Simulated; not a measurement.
# Ca3Pd: the cost of one run

Program: an electronic-structure code. Level of theory: DFT PBE, scalar-relativistic, plane waves, PAW. These are calculated values, not measurements.

## 1. The starting structure

It takes space group Pm-3m (No. 221, cubic). The conventional cell has a = 4.996 Å, b = 4.996 Å, c = 4.996 Å, α = 90.00°, β = 90.00°, γ = 90.00°. Ca (site symmetry 4/mmm) has 8 Ca at 3.53 Å and 4 Pd at 3.53 Å as nearest neighbours. Pd (site symmetry m-3m) is surrounded by 12 Ca at 3.53 Å.

Coordinates:

```cif
data_structure
_symmetry_space_group_name_H-M 'P 1'
_symmetry_Int_Tables_number 1
_cell_length_a 4.9963
_cell_length_b 4.9963
_cell_length_c 4.9963
_cell_angle_alpha 90.000
_cell_angle_beta 90.000
_cell_angle_gamma 90.000
_cell_volume 124.72
loop_
_atom_site_label
_atom_site_type_symbol
_atom_site_fract_x
_atom_site_fract_y
_atom_site_fract_z
_atom_site_occupancy
Ca1 Ca 0.00000 0.50000 0.50000 1
Ca2 Ca 0.50000 0.00000 0.50000 1
Ca3 Ca 0.50000 0.50000 0.00000 1
Pd1 Pd 0.00000 0.00000 0.00000 1
```

This is candidate A: Cu3Au (L1_2) type (Pm-3m, No. 221).

(A quick probe on a coarse mesh, which set the mesh and smearing, is not shown.)

## 3. The relaxation (candidate A)

The input, input.yaml:

```yaml
crystal:
  lattice:
    - [4.9962779625, 0.0, 0.0]
    - [0.0, 4.9962779625, 0.0]
    - [0.0, 0.0, 4.9962779625]
  atoms:
    - { symbol: Ca, position: [0.0, 0.5, 0.5] }
    - { symbol: Ca, position: [0.5, 0.0, 0.5] }
    - { symbol: Ca, position: [0.5, 0.5, 0.0] }
    - { symbol: Pd, position: [0.0, 0.0, 0.0] }
basis:
  ecutwfc: 420
kpoints:
  mp_grid: { grid: [10, 10, 10] }
hamiltonian:
  xc: pbe
scf:
  occupations: { method: gaussian, width: 0.1 }
output:
  forces: true
  stress: true
  eigenvalues: true
relax:
  adjacent_minimum: "off"
  f_tol: 0.01
  max_steps: 80
  cell: { stress_tol: 0.05 }
```

Command:

```console
$ dft run input.yaml --threads 1 --pin off --max-ram 2560MiB --backend cpu --events-out ev --progress --plain --runs-dir out
```

What time and memory should one allow on 1 thread of Arm Neoverse V2, shared host?

About 49 s, with a peak of 0.44 GiB.
